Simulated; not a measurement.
# TaTl2: a trial structure relaxed

Aim: relax TaTl2 from this start, CaC2 type (I4/mmm, No. 139), and see where it ends.

Program: an electronic-structure code. Level of theory: DFT PBE, scalar-relativistic, plane waves, PAW. These are calculated values, not measurements.

### 1 The structure to begin with

Symmetry: I4/mmm, No. 139, tetragonal system. Conventional cell: a = 4.581 Å, b = 4.581 Å, c = 7.513 Å, α = 90.00°, β = 90.00°, γ = 90.00°. Ta (site symmetry 4/mmm) has 10 Tl at 3.06 to 3.31 Å as nearest neighbours. Tl (site symmetry 4mm) has 1 Tl at 1.40 Å as nearest neighbours.

As a file:

```cif
data_structure
_symmetry_space_group_name_H-M 'I4/mmm'
_symmetry_Int_Tables_number 139
_cell_length_a 4.5810
_cell_length_b 4.5810
_cell_length_c 7.5134
_cell_angle_alpha 90.000
_cell_angle_beta 90.000
_cell_angle_gamma 90.000
_cell_volume 157.68
loop_
_atom_site_label
_atom_site_type_symbol
_atom_site_symmetry_multiplicity
_atom_site_Wyckoff_symbol
_atom_site_fract_x
_atom_site_fract_y
_atom_site_fract_z
_atom_site_occupancy
Ta1 Ta 2 a 0.00000 0.00000 0.00000 1
Tl1 Tl 4 e 0.50000 0.50000 0.09300 1
```

### 2 Probe: one point at the start

Contents of input.yaml:

```yaml
crystal:
  lattice:
    - [-2.2905247468, 2.2905247468, 3.7566961143]
    - [2.2905247468, -2.2905247468, 3.7566961143]
    - [2.2905247468, 2.2905247468, -3.7566961143]
  atoms:
    - { symbol: Ta, position: [0.0, 0.0, 0.0] }
    - { symbol: Tl, position: [0.593, 0.593, 0.0] }
    - { symbol: Tl, position: [0.407, 0.407, 0.0] }
basis:
  ecutwfc: 420
kpoints:
  mp_grid: { grid: [6, 6, 6] }
hamiltonian:
  xc: pbe
scf:
  occupations: { method: gaussian, width: 0.1 }
  lower_state_search: "off"
output:
  forces: true
  stress: true
  eigenvalues: true
```

Started as:

```
$ dft run input.yaml --threads 1 --pin off --max-ram 2560MiB --backend cpu --events-out ev --progress --plain --runs-dir out
```

The log of the run (excerpt; [...] marks lines left out):

```text
Warning: RAYON_NUM_THREADS=1 ignored (pool sized by the plan → 1); use --threads N
[...]
Pseudopotentials: kind: paw
Pseudopotential: Ta, paw, valence charge 13, recommended cutoff 420 eV (normal), Ta.paw
Pseudopotential: Tl, paw, valence charge 13, recommended cutoff 420 eV (normal), Tl.paw
Functional definition: PBE
[...]
Crystal: 3 atoms, lattice volume = 78.838 Å³
Basis set: ecut = 420 eV, 1565 PW (Γ), exchange–correlation on 72×72×72 points (8 copies of the dense FFT grid, shifted against one another)
Bands: 24, of which v1, the nominal top of the filled ones, is band 20 counted from 1 (19 counted from 0)
Symmetry: 16 space group operations
Space group: I4/mmm (ITA 139), of the structure as read, at distance tolerance 4.3e-5 Å
[...]
SCF iter   9: F=-32748.251075 eV  HF=-32748.251075 eV  |F-HF|=6.43e-9  |Δ(HF+E_count)|=   4.20e-7  Δρ=6.00e-6  dr2=2.65e-8  ethr=2.56e-10  ⟨swp⟩=8.2  Hψ=3735  notcnv=0
[...]
SCF converged after 9 iterations
Free energy (F): -32748.251075 eV
[...]
E sigma→0 (E₀):  -32748.239051 eV
Entropy (-TS):   -0.024048 eV (-8.016 meV/atom)
Fermi energy:    12.186487 eV
[...]
--- Forces (eV/Å), atoms counted from 1 ---
  atom   1  Ta    -0.00000000    -0.00000000     0.00000000
  atom   2  Tl     0.00000000     0.00000000   245.64306723
  atom   3  Tl     0.00000000     0.00000000  -245.64306723
[...]
--- Stress (GPa, compression-positive) ---
       -8.512471      -0.000000       0.000000
       -0.000000      -8.512471       0.000000
       -0.000000      -0.000000     692.554383
  P = ⅓ Tr σ = 225.1765 GPa (2251.765 kbar)
--- Band table (eV; the first three rows and the last of 30) ---
[... band rows left out ...]
[...]
```

It took 6.4 s on 1 thread of Intel Xeon Platinum 8259CL at 2.50GHz (Skylake/Cascade Lake), shared host; peak memory 0.43 GiB.

Read-out: pressure 225.2 GPa, largest force 245.64 eV/Å, gap on this mesh none (metal). With stress or forces this large, a rough relaxation on a coarse mesh goes ahead of the careful one.

(Continued in part 2 of 3.)
